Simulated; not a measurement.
# InB5: what a guessed cell relaxes into, part 2 of 4

The task: take a trial cell of InB5 to zero force and stress.

DFT PBE, scalar-relativistic, plane waves, PAW. Earlier steps stand in the parts before.

## 3. A loose first relaxation

input.yaml

```yaml
crystal:
  lattice:
    - [3.05829378, 0.0, 0.0]
    - [-1.52914689, 2.64856011, 0.0]
    - [0.0, 0.0, 7.32123652]
  atoms:
    - { symbol: In, position: [0.0, 0.0, 0.0] }
    - { symbol: B, position: [0.33333333, 0.66666667, 0.28009238] }
    - { symbol: B, position: [0.33333333, 0.66666667, 0.71990762] }
    - { symbol: B, position: [0.66666667, 0.33333333, 0.71990762] }
    - { symbol: B, position: [0.66666667, 0.33333333, 0.28009238] }
    - { symbol: B, position: [0.0, 0.0, 0.5] }
basis:
  ecutwfc: 420
kpoints:
  mp_grid: { grid: [6, 6, 4] }
hamiltonian:
  xc: pbe
scf:
  occupations: { method: gaussian, width: 0.1 }
  lower_state_search: "off"
output:
  forces: true
  stress: true
  eigenvalues: true
relax:
  adjacent_minimum: "off"
  f_tol: 0.04
  max_steps: 70
  cell: { stress_tol: 0.4 }
```

On the command line:

```console
dft run input.yaml --threads 1 --pin off --max-ram 2560MiB --backend cpu --events-out ev --progress --plain --runs-dir out
```

Output:

```text
Warning: RAYON_NUM_THREADS=1 ignored (pool sized by the plan → 1); use --threads N
Engine: dft, aarch64-unknown-linux-gnu
Pseudopotentials: kind: paw
Pseudopotential: In, paw, valence charge 13, recommended cutoff 420 eV (normal), In.paw
Pseudopotential: B, paw, valence charge 3, recommended cutoff 420 eV (normal), B.paw
Functional definition: PBE
  parameter kappa = 0.804
  parameter beta = 0.06672455060314922
  exchange = pbe_x(kappa = kappa, mu = beta*pi^2/3)
  correlation = pbe_c(beta = beta)
Crystal: 6 atoms, lattice volume = 59.303 Å³
Basis set: ecut = 420 eV, 1153 PW (Γ), exchange–correlation on 48×48×100 points (8 copies of the dense FFT grid, shifted against one another)
Bands: 20, of which v1, the nominal top of the filled ones, is band 14 counted from 1 (13 counted from 0)
Symmetry: 24 space group operations
Space group: P6/mmm (ITA 191), of the structure as read, at distance tolerance 3.9e-5 Å
k-points: 21 of 144
Non-local potential: In, projectors of the file, l = 0: 2, l = 1: 2, l = 2: 2, l = 3: 2
Non-local potential: B, projectors of the file, l = 0: 2, l = 1: 2, l = 2: 1
PAW form: soft (Blöchl's): semilocal exchange-correlation on the pseudo side does not see the compensation charge
PAW one-centre angular grid: In, 590 points (default); XC on 64 Gauss nodes
PAW one-centre angular grid: B, 110 points (default); XC on 64 Gauss nodes
Initial density: superposition of atomic densities (neutral atoms: chi_scale 0, normalization atom), corrected by the library's trained network
Initial wavefunctions: pseudopotential atomic-orbital guess
Functional: x = pbe(κ = 0.804, μ = 0.2195149727645171), c = pbe(β = 0.06672455060314922)
SCF iter   1: F=—  HF=-6371.831698 eV  |F-HF|=—  |Δ(HF+E_count)|=         —  Δρ=4.50e-3  dr2=3.25e-2  ethr=1.77e-3  ⟨swp⟩=5.3  Hψ=2018  notcnv=0  defer=2
preconditioner: auto → none  [insulator: Δε(μ)=0.193 eV  Ē_g=12.447 eV  σ=0.100 eV  W_gap=0.60  n_scr=10 (ndim 8)  ℏωp=25.5 eV  f_vac=0.000  D(μ)=0.79/eV (n_scr^D=2)  ε∞_Penn≈5.2]
SCF iter   2: F=—  HF=-6371.826278 eV  |F-HF|=—  |Δ(HF+E_count)|=   5.42e-3  Δρ=1.57e-3  dr2=6.63e-3  ethr=1.16e-4  ⟨swp⟩=1.3  Hψ=598  notcnv=0  defer=2
SCF iter   3: F=—  HF=-6371.825487 eV  |F-HF|=—  |Δ(HF+E_count)|=   7.91e-4  Δρ=9.32e-4  dr2=1.14e-3  ethr=2.37e-5  ⟨swp⟩=2.0  Hψ=469  notcnv=0  defer=2
SCF iter   4: F=—  HF=-6371.825464 eV  |F-HF|=—  |Δ(HF+E_count)|=   2.27e-5  Δρ=4.31e-4  dr2=1.74e-4  ethr=4.06e-6  ⟨swp⟩=1.2  Hψ=401  notcnv=0  defer=2
SCF iter   5: F=—  HF=-6371.825476 eV  |F-HF|=—  |Δ(HF+E_count)|=   1.15e-5  Δρ=1.17e-4  dr2=1.13e-5  ethr=6.21e-7  ⟨swp⟩=1.4  Hψ=407  notcnv=0  defer=2
SCF iter   6: F=—  HF=-6371.825476 eV  |F-HF|=—  |Δ(HF+E_count)|=   5.19e-7  Δρ=1.67e-5  dr2=8.83e-8  ethr=3.57e-10  ⟨swp⟩=7.5  Hψ=2074  notcnv=0
SCF iter   7: F=-6371.825476 eV  HF=-6371.825476 eV  |F-HF|=3.30e-10  |Δ(HF+E_count)|=   1.05e-7  Δρ=2.07e-6  dr2=2.24e-9  ethr=3.15e-10  ⟨swp⟩=2.2  Hψ=1453  notcnv=0
SCF 1 converged in 7 iterations: F = -6371.825476 eV  dr2 = 2.24e-9
relax step   1: F+E_penalty+E_count = -6371.82547633 eV  Δ(F+E_penalty+E_count) = +0.000e0 eV  max|allowed force component| = 1.102e0 eV/Å  Δτ_max = 0.0000 Å  P = -6.017 GPa  Ω = 59.303 Å³  (7 SCF iters, dr2 threshold 1.00e-7 eV, accepted)
Crystal: 6 atoms, lattice volume = 57.133 Å³
Basis set: ecut = 420 eV, 1115 PW (Γ), exchange–correlation on 48×48×100 points (8 copies of the dense FFT grid, shifted against one another)
Initial density: handed on by an earlier stage of this run
Initial wavefunctions: those handed on with the density
iter 1 solved again at ethr=2.50e-3 eV; its pass at ethr=3.10e-3 eV (dr2=6.99e-1 eV) is discarded
SCF iter   1: F=—  HF=-6372.659506 eV  |F-HF|=—  |Δ(HF+E_count)|=         —  Δρ=2.80e-2  dr2=7.00e-1  ethr=2.50e-3  ⟨swp⟩=1.0  Hψ=2619  notcnv=0
preconditioner: auto → none  [insulator: Δε(μ)=0.420 eV  Ē_g=12.583 eV  σ=0.100 eV  W_gap=0.58  n_scr=10 (ndim 8)  ℏωp=26.0 eV  f_vac=0.000  D(μ)=1.27/eV (n_scr^D=4)  ε∞_Penn≈5.3]
SCF iter   2: F=—  HF=-6372.533131 eV  |F-HF|=—  |Δ(HF+E_count)|=   1.26e-1  Δρ=1.05e-2  dr2=1.35e-1  ethr=2.50e-3  ⟨swp⟩=2.1  Hψ=647  notcnv=0
SCF iter   3: F=—  HF=-6372.515463 eV  |F-HF|=—  |Δ(HF+E_count)|=   1.77e-2  Δρ=6.11e-3  dr2=1.24e-2  ethr=4.82e-4  ⟨swp⟩=1.9  Hψ=641  notcnv=0  defer=17
SCF iter   4: F=—  HF=-6372.515506 eV  |F-HF|=—  |Δ(HF+E_count)|=   4.33e-5  Δρ=1.90e-3  dr2=1.06e-3  ethr=4.45e-5  ⟨swp⟩=1.2  Hψ=406  notcnv=0  defer=17
SCF iter   5: F=—  HF=-6372.515589 eV  |F-HF|=—  |Δ(HF+E_count)|=   8.24e-5  Δρ=3.19e-4  dr2=2.86e-5  ethr=3.79e-6  ⟨swp⟩=2.4  Hψ=663  notcnv=0  defer=17
SCF iter   6: F=—  HF=-6372.515595 eV  |F-HF|=—  |Δ(HF+E_count)|=   6.13e-6  Δρ=3.54e-5  dr2=2.89e-7  ethr=2.14e-9  ⟨swp⟩=6.9  Hψ=2243  notcnv=0
SCF iter   7: F=-6372.515595 eV  HF=-6372.515595 eV  |F-HF|=4.34e-9  |Δ(HF+E_count)|=   1.26e-7  Δρ=5.97e-6  dr2=8.71e-9  ethr=1.03e-9  ⟨swp⟩=2.6  Hψ=1411  notcnv=0
SCF 2 converged in 7 iterations: F = -6372.515595 eV  dr2 = 8.71e-9
relax step   2: F+E_penalty+E_count = -6372.51559511 eV  Δ(F+E_penalty+E_count) = -6.901e-1 eV  max|allowed force component| = 3.712e-1 eV/Å  Δτ_max = 0.1952 Å  P = -5.287 GPa  Ω = 57.133 Å³  energy of the carried Pulay correction = +3.281e-3 eV  (7 SCF iters, dr2 threshold 6.00e-7 eV, accepted)
Crystal: 6 atoms, lattice volume = 57.585 Å³
Basis set: ecut = 420 eV, 1069 PW (Γ), exchange–correlation on 48×48×100 points (8 copies of the dense FFT grid, shifted against one another)
iter 1 solved again at ethr=1.71e-3 eV; its pass at ethr=3.10e-3 eV (dr2=4.80e-1 eV) is discarded
SCF iter   1: F=—  HF=-6372.974178 eV  |F-HF|=—  |Δ(HF+E_count)|=         —  Δρ=2.34e-2  dr2=4.81e-1  ethr=1.71e-3  ⟨swp⟩=1.0  Hψ=2844  notcnv=0
preconditioner: auto → none  [metal: Δε(μ)=0.009 eV  Ē_g=12.742 eV  σ=0.100 eV  W_gap=0.05  n_scr=4 (ndim 8)  ℏωp=25.9 eV  f_vac=0.000  D(μ)=2.14/eV (n_scr^D=24)]
SCF iter   2: F=—  HF=-6372.836521 eV  |F-HF|=—  |Δ(HF+E_count)|=   1.38e-1  Δρ=7.86e-3  dr2=4.20e-2  ethr=1.71e-3  ⟨swp⟩=2.0  Hψ=697  notcnv=0  defer=1
SCF iter   3: F=—  HF=-6372.831900 eV  |F-HF|=—  |Δ(HF+E_count)|=   4.62e-3  Δρ=3.46e-3  dr2=6.17e-3  ethr=1.50e-4  ⟨swp⟩=1.3  Hψ=555  notcnv=0  defer=2
SCF iter   4: F=—  HF=-6372.831954 eV  |F-HF|=—  |Δ(HF+E_count)|=   5.41e-5  Δρ=1.12e-3  dr2=3.27e-4  ethr=2.20e-5  ⟨swp⟩=1.8  Hψ=475  notcnv=0  defer=2
SCF iter   5: F=—  HF=-6372.832094 eV  |F-HF|=—  |Δ(HF+E_count)|=   1.40e-4  Δρ=1.93e-4  dr2=1.10e-5  ethr=1.17e-6  ⟨swp⟩=2.6  Hψ=611  notcnv=0  defer=2
SCF iter   6: F=—  HF=-6372.832100 eV  |F-HF|=—  |Δ(HF+E_count)|=   5.87e-6  Δρ=3.88e-5  dr2=6.86e-7  ethr=3.93e-8  ⟨swp⟩=2.0  Hψ=667  notcnv=0  defer=2
SCF iter   7: F=-6372.832100 eV  HF=-6372.832100 eV  |F-HF|=3.19e-9  |Δ(HF+E_count)|=   5.50e-8  Δρ=5.16e-6  dr2=9.39e-9  ethr=2.14e-9  ⟨swp⟩=7.5  Hψ=1945  notcnv=0
SCF 3 converged in 7 iterations: F = -6372.832100 eV  dr2 = 9.39e-9
relax step   3: F+E_penalty+E_count = -6372.83209971 eV  Δ(F+E_penalty+E_count) = -3.165e-1 eV  max|allowed force component| = 1.074e-1 eV/Å  Δτ_max = 0.1621 Å  P = -0.983 GPa  Ω = 57.585 Å³  energy of the carried Pulay correction = +2.588e-3 eV  (7 SCF iters, dr2 threshold 6.00e-7 eV, accepted)
Crystal: 6 atoms, lattice volume = 58.455 Å³
Basis set: ecut = 420 eV, 1117 PW (Γ), exchange–correlation on 48×48×100 points (8 copies of the dense FFT grid, shifted against one another)
iter 1 solved again at ethr=3.21e-4 eV; its pass at ethr=3.10e-3 eV (dr2=8.98e-2 eV) is discarded
SCF iter   1: F=—  HF=-6373.042286 eV  |F-HF|=—  |Δ(HF+E_count)|=         —  Δρ=9.03e-3  dr2=9.14e-2  ethr=3.21e-4  ⟨swp⟩=1.0  Hψ=2759  notcnv=0
preconditioner: auto → none  [metal: Δε(μ)=0.111 eV  Ē_g=12.790 eV  σ=0.100 eV  W_gap=0.45  n_scr=4 (ndim 8)  ℏωp=25.7 eV  f_vac=0.000  D(μ)=1.26/eV (n_scr^D=4)]
SCF iter   2: F=—  HF=-6373.019957 eV  |F-HF|=—  |Δ(HF+E_count)|=   2.23e-2  Δρ=3.36e-3  dr2=1.42e-2  ethr=3.21e-4  ⟨swp⟩=2.0  Hψ=666  notcnv=0
SCF iter   3: F=—  HF=-6373.017773 eV  |F-HF|=—  |Δ(HF+E_count)|=   2.18e-3  Δρ=1.44e-3  dr2=1.06e-3  ethr=5.09e-5  ⟨swp⟩=1.6  Hψ=503  notcnv=0
SCF iter   4: F=—  HF=-6373.017700 eV  |F-HF|=—  |Δ(HF+E_count)|=   7.29e-5  Δρ=5.62e-4  dr2=1.15e-4  ethr=3.80e-6  ⟨swp⟩=1.9  Hψ=521  notcnv=0
SCF iter   5: F=—  HF=-6373.017683 eV  |F-HF|=—  |Δ(HF+E_count)|=   1.76e-5  Δρ=1.28e-4  dr2=4.10e-6  ethr=4.09e-7  ⟨swp⟩=2.3  Hψ=562  notcnv=0
SCF iter   6: F=-6373.017685 eV  HF=-6373.017685 eV  |F-HF|=2.98e-8  |Δ(HF+E_count)|=   2.59e-6  Δρ=2.07e-5  dr2=1.35e-7  ethr=2.14e-9  ⟨swp⟩=7.0  Hψ=1985  notcnv=0
SCF 4 converged in 6 iterations: F = -6373.017685 eV  dr2 = 1.35e-7
relax step   4: F+E_penalty+E_count = -6373.01768520 eV  Δ(F+E_penalty+E_count) = -1.856e-1 eV  max|allowed force component| = 9.439e-2 eV/Å  Δτ_max = 0.0340 Å  P = +0.666 GPa  Ω = 58.455 Å³  energy of the carried Pulay correction = +1.268e-3 eV  (6 SCF iters, dr2 threshold 6.00e-7 eV, accepted)
Crystal: 6 atoms, lattice volume = 59.340 Å³
Basis set: ecut = 420 eV, 1155 PW (Γ), exchange–correlation on 48×48×100 points (8 copies of the dense FFT grid, shifted against one another)
iter 1 solved again at ethr=1.55e-4 eV; its pass at ethr=3.10e-3 eV (dr2=4.35e-2 eV) is discarded
SCF iter   1: F=—  HF=-6373.036767 eV  |F-HF|=—  |Δ(HF+E_count)|=         —  Δρ=6.41e-3  dr2=4.36e-2  ethr=1.55e-4  ⟨swp⟩=1.0  Hψ=2711  notcnv=0
preconditioner: auto → none  [insulator: Δε(μ)=0.489 eV  Ē_g=12.802 eV  σ=0.100 eV  W_gap=0.71  n_scr=6 (ndim 8)  ℏωp=25.5 eV  f_vac=0.000  D(μ)=1.73/eV (n_scr^D=4)  ε∞_Penn≈5.0]
SCF iter   2: F=—  HF=-6373.025039 eV  |F-HF|=—  |Δ(HF+E_count)|=   1.17e-2  Δρ=1.72e-3  dr2=1.98e-3  ethr=1.55e-4  ⟨swp⟩=2.0  Hψ=586  notcnv=0
SCF iter   3: F=—  HF=-6373.024901 eV  |F-HF|=—  |Δ(HF+E_count)|=   1.38e-4  Δρ=8.79e-4  dr2=2.57e-4  ethr=7.08e-6  ⟨swp⟩=2.8  Hψ=719  notcnv=0
SCF iter   4: F=—  HF=-6373.024975 eV  |F-HF|=—  |Δ(HF+E_count)|=   7.39e-5  Δρ=3.90e-4  dr2=7.32e-5  ethr=9.19e-7  ⟨swp⟩=1.3  Hψ=426  notcnv=0
SCF iter   5: F=—  HF=-6373.024981 eV  |F-HF|=—  |Δ(HF+E_count)|=   6.88e-6  Δρ=1.05e-4  dr2=3.12e-6  ethr=2.62e-7  ⟨swp⟩=1.1  Hψ=422  notcnv=0
SCF iter   6: F=-6373.024982 eV  HF=-6373.024982 eV  |F-HF|=4.38e-8  |Δ(HF+E_count)|=   5.66e-7  Δρ=1.86e-5  dr2=9.51e-8  ethr=2.14e-9  ⟨swp⟩=5.6  Hψ=1921  notcnv=0
SCF 5 converged in 6 iterations: F = -6373.024982 eV  dr2 = 9.51e-8
relax step   5: F+E_penalty+E_count = -6373.02498207 eV  Δ(F+E_penalty+E_count) = -7.297e-3 eV  max|allowed force component| = 3.891e-2 eV/Å  Δτ_max = 0.0313 Å  P = +0.451 GPa  Ω = 59.340 Å³  energy of the carried Pulay correction = -5.609e-5 eV  (6 SCF iters, dr2 threshold 6.00e-7 eV, accepted)
Crystal: 6 atoms, lattice volume = 59.353 Å³
iter 1 solved again at ethr=6.29e-6 eV; its pass at ethr=3.10e-3 eV (dr2=1.76e-3 eV) is discarded
SCF iter   1: F=—  HF=-6373.026471 eV  |F-HF|=—  |Δ(HF+E_count)|=         —  Δρ=1.22e-3  dr2=1.68e-3  ethr=6.29e-6  ⟨swp⟩=2.3  Hψ=2323  notcnv=0
preconditioner: auto → none  [insulator: Δε(μ)=0.507 eV  Ē_g=12.773 eV  σ=0.100 eV  W_gap=0.59  n_scr=6 (ndim 8)  ℏωp=25.5 eV  f_vac=0.000  D(μ)=1.58/eV (n_scr^D=4)  ε∞_Penn≈5.0]
SCF iter   2: F=—  HF=-6373.026086 eV  |F-HF|=—  |Δ(HF+E_count)|=   3.85e-4  Δρ=4.11e-4  dr2=1.93e-4  ethr=5.99e-6  ⟨swp⟩=2.0  Hψ=541  notcnv=0
SCF iter   3: F=—  HF=-6373.026084 eV  |F-HF|=—  |Δ(HF+E_count)|=   1.84e-6  Δρ=2.16e-4  dr2=1.73e-5  ethr=6.91e-7  ⟨swp⟩=2.2  Hψ=521  notcnv=0
SCF iter   4: F=—  HF=-6373.026084 eV  |F-HF|=—  |Δ(HF+E_count)|=   1.03e-7  Δρ=7.59e-5  dr2=1.94e-6  ethr=6.19e-8  ⟨swp⟩=1.4  Hψ=457  notcnv=0
iter 5 did not close the SCF: its close was put off for the readings that it lacked (scf_convergence_deferred on its scf_iter line)
SCF iter   5: F=-6373.026084 eV  HF=-6373.026084 eV  |F-HF|=1.22e-8  |Δ(HF+E_count)|=   7.02e-8  Δρ=1.33e-5  dr2=4.56e-8  ethr=6.92e-9  ⟨swp⟩=1.8  Hψ=493  notcnv=0
SCF iter   6: F=-6373.026084 eV  HF=-6373.026084 eV  |F-HF|=7.26e-10  |Δ(HF+E_count)|=   2.19e-8  Δρ=2.48e-6  dr2=2.26e-9  ethr=1.63e-10  ⟨swp⟩=2.1  Hψ=1388  notcnv=0
SCF 6 converged in 6 iterations: F = -6373.026084 eV  dr2 = 2.26e-9
relax step   6: F+E_penalty+E_count = -6373.02608445 eV  Δ(F+E_penalty+E_count) = -1.102e-3 eV  max|allowed force component| = 4.662e-3 eV/Å  Δτ_max = 0.0067 Å  P = -0.043 GPa  Ω = 59.353 Å³  energy of the carried Pulay correction = -7.490e-5 eV  (6 SCF iters, dr2 threshold 6.00e-7 eV, accepted)
Basis set: ecut = 420 eV, 1155 PW (Γ), exchange–correlation on 40×40×108 points (8 copies of the dense FFT grid, shifted against one another)
Initial wavefunctions: pseudopotential atomic-orbital guess (no wavefunctions were taken with the density)
iter 1 solved again at ethr=1.48e-7 eV; its pass at ethr=3.10e-3 eV (dr2=4.15e-5 eV) is discarded
SCF iter   1: F=—  HF=-6373.028526 eV  |F-HF|=—  |Δ(HF+E_count)|=         —  Δρ=2.20e-4  dr2=4.36e-6  ethr=1.48e-7  ⟨swp⟩=3.4  Hψ=3253  notcnv=0
preconditioner: auto → none  [insulator: Δε(μ)=0.517 eV  Ē_g=12.771 eV  σ=0.100 eV  W_gap=0.59  n_scr=6 (ndim 8)  ℏωp=25.5 eV  f_vac=0.000  D(μ)=1.58/eV (n_scr^D=4)  ε∞_Penn≈5.0]
SCF iter   2: F=—  HF=-6373.028538 eV  |F-HF|=—  |Δ(HF+E_count)|=   1.27e-5  Δρ=1.14e-4  dr2=9.63e-7  ethr=1.56e-8  ⟨swp⟩=2.6  Hψ=595  notcnv=0
SCF iter   3: F=—  HF=-6373.028551 eV  |F-HF|=—  |Δ(HF+E_count)|=   1.27e-5  Δρ=3.48e-5  dr2=1.94e-7  ethr=3.44e-9  ⟨swp⟩=2.0  Hψ=617  notcnv=0
SCF iter   4: F=—  HF=-6373.028552 eV  |F-HF|=—  |Δ(HF+E_count)|=   6.68e-7  Δρ=2.22e-6  dr2=9.17e-9  ethr=6.92e-10  ⟨swp⟩=2.0  Hψ=621  notcnv=0
iter 5 did not close the SCF: its close was put off for the readings that it lacked (scf_convergence_deferred on its scf_iter line)
SCF iter   5: F=-6373.028552 eV  HF=-6373.028552 eV  |F-HF|=9.09e-12  |Δ(HF+E_count)|=   1.63e-9  Δρ=6.31e-7  dr2=1.31e-10  ethr=3.27e-11  ⟨swp⟩=2.1  Hψ=537  notcnv=0
SCF iter   6: F=-6373.028552 eV  HF=-6373.028552 eV  |F-HF|=1.82e-12  |Δ(HF+E_count)|=  4.00e-11  Δρ=1.56e-7  dr2=7.35e-12  ethr=1.00e-12  ⟨swp⟩=2.0  Hψ=1405  notcnv=0
SCF 7 converged in 6 iterations: F = -6373.028552 eV  dr2 = 7.35e-12
relax step   7: F+E_penalty+E_count = -6373.02855173 eV  Δ(F+E_penalty+E_count) = -2.467e-3 eV  max|allowed force component| = 3.532e-3 eV/Å  Δτ_max = 0.0000 Å  P = -0.034 GPa  Ω = 59.353 Å³  stress off target by 8.82e-2 GPa  SCF on the basis re-selected at this cell (its energy is not comparable with the rows above)  (6 SCF iters)
basis re-selected at this cell: Δ(F+E_penalty+E_count) = -2.467e-3 eV, ΔP = +0.009 GPa vs the last step (what re-selecting the basis moved, of the pressure what is left beyond the Pulay correction that the steps carried, after the strain that the cell walked since its last selection, with what the two solves' SCF thresholds leave and, on support functions, any second-order correction that the steps lacked; it is no measure of the basis error at this ecutwfc). The dense FFT grid was sized anew with the basis: this SCF ran on 20×20×54 points, the steps before it on 24×24×50, so part of this shift can come from that change (see relax.cell in the input reference). This SCF's stress stands 8.82e-2 GPa from its target on what of the cell is left free (relax.cell.stress_tol is 4.00e-1 GPa) and its largest allowed force component is 3.53e-3 eV/Å (relax.f_tol is 4.00e-2 eV/Å): within both
SCF converged after 6 iterations
Free energy (F): -6373.028552 eV
Harris-Foulkes:  -6373.028552 eV  (|F-HF|=1.82e-12)
Internal energy: -6373.020641 eV  (E = F + TS)
E sigma→0 (E₀):  -6373.024596 eV
Entropy (-TS):   -0.007911 eV (-1.318 meV/atom)
Fermi energy:    10.791219 eV
--- Per-component energies (eV) ---
  E_band       = 43.522065
  E_kinetic    = 478.993001
  E_local      = -1233.405015  (includes V_loc(G=0)·N_el)
  E_nonlocal   = 425.790583
  E_hartree    = 486.978678
  E_xc         = -375.109651
  E_vxc        = -288.827019  (∫ρ·V_xc dr)
  E_paw        = -4545.434628  (= ΣΔE_a)
  E_vpaw       = -312.986943  (= ΣTr[D̂ρ^β])
  E_aug_tail   = 0.000011  (compensation charges beyond the density's cutoff)
  E_ewald      = -1610.833621
  E_smearing   = -0.007911  (= −TS)
  E_closure    = 0.000000  (closes the sum)
  Σ components = -6373.028552   (vs F -6373.028552, Δ=0.00e0)
--- Forces (eV/Å), atoms counted from 1 ---
  atom   1  In     0.00000000     0.00000000     0.00000000
  atom   2  B      0.00000000    -0.00000000    -0.00353214
  atom   3  B      0.00000000    -0.00000000     0.00353214
  atom   4  B      0.00000000     0.00000000     0.00353214
  atom   5  B      0.00000000     0.00000000    -0.00353214
  atom   6  B     -0.00000000     0.00000000     0.00000000
  max |Σ_I F_I| component: 7.86e-17 eV/Å
--- Stress (GPa, compression-positive) ---
       -0.088201      -0.000000       0.000000
       -0.000000      -0.088201      -0.000000
        0.000000      -0.000000       0.074506
  P = ⅓ Tr σ = -0.0340 GPa (-0.340 kbar)
--- Band table (eV; the first three rows and the last of 21) ---
  k-point 0: bands = ["-4.9697", "-4.4935", "-4.3366", "-4.3366", "-3.8386", "-3.8386", "-1.5754", "0.7433", "5.8600", "6.2547", "10.2900", "10.2900", "11.2056", "11.2056", "11.6693", "11.6693", "14.4954", "17.8308", "18.0612", "18.0612"]
  k-point 1: bands = ["-4.9495", "-4.5079", "-4.3365", "-4.3365", "-3.8386", "-3.8386", "-1.7059", "1.2051", "4.2375", "7.9969", "10.2889", "10.2889", "11.2072", "11.2072", "11.6708", "11.6708", "13.5468", "17.8322", "18.0232", "18.0232"]
  k-point 2: bands = ["-4.9275", "-4.5242", "-4.3366", "-4.3366", "-3.8386", "-3.8386", "-1.8162", "1.9438", "3.1048", "9.1840", "10.2878", "10.2878", "11.2086", "11.2086", "11.6724", "11.6724", "12.4727", "17.8335", "17.9864", "17.9864"]
  k-point 20: bands = ["-4.1756", "-4.1756", "-4.1158", "-4.1158", "-3.9019", "1.0089", "1.0089", "1.2295", "3.6358", "4.1642", "4.1642", "9.0685", "9.0685", "9.9783", "10.2471", "10.2471", "11.3816", "15.3007", "15.3007", "16.7671"]
--- Relaxed structure (6 steps of the walk, 6 accepted, 1 SCFs on fresh bases) ---
  F+E_penalty+E_count = -6373.02855173 eV   max|allowed force component| = 3.532e-3 eV/Å   (the final SCF, on the basis selected at the relaxed cell)
  cell:  # Å, volume = 59.3530 Å³
    - [2.9471094454248106, 0.0, 0.0]
    - [-1.4735547227124053, 2.552271647470955, 0.0]
    - [0.0, 0.0, 7.890777620682683]
  atoms:
    - { symbol: In, position: [-8.163371514591869e-35, 2.8278488146388536e-35, 0.0] }
    - { symbol: B, position: [0.3333333333333333, 0.6666666666666666, 0.33688180887957586] }
    - { symbol: B, position: [0.3333333333333333, 0.6666666666666666, 0.663118191120424] }
    - { symbol: B, position: [0.6666666666666666, 0.3333333333333333, 0.663118191120424] }
    - { symbol: B, position: [0.6666666666666666, 0.3333333333333333, 0.33688180887957586] }
    - { symbol: B, position: [-1.4742002116171897e-34, 6.46365443346024e-35, 0.5] }
```

It took 10 s on 1 thread of Arm Neoverse V2, shared host; peak memory 0.34 GiB.

Relaxation path:

```csv
step,E - E(step 1) (eV/cell),largest force component (eV/Å),pressure (GPa),volume (Å³)
1,0.0000,1.1020,-6.02,59.30
2,-0.6901,0.3712,-5.29,57.13
3,-1.0066,0.1074,-0.98,57.58
4,-1.1922,0.0944,0.67,58.45
5,-1.1995,0.0389,0.45,59.34
6,-1.2006,0.0047,-0.04,59.35
7,-1.2031,0.0035,-0.03,59.35
```

Step 1 is the start. Step 7 repeats the geometry before it on a plane-wave basis chosen anew for that cell, so its energy need not be comparable with the rows above.

|  | before | after | change |
| --- | --- | --- | --- |
| a (Å) | 3.058 | 2.947 | -3.6 % |
| b (Å) | 3.058 | 2.947 | -3.6 % |
| c (Å) | 7.321 | 7.891 | +7.8 % |
| volume (Å³/atom) | 9.88 | 9.89 | +0.1 % |
| shortest distance (Å) | 1.766 | 1.702 | -3.6 % |
| space group (0.01 Å) | P6/mmm | P6/mmm | same |

The run keeps the 24 symmetry operations of the start, so it could not have lowered the symmetry.

(Continued in part 3 of 4.)
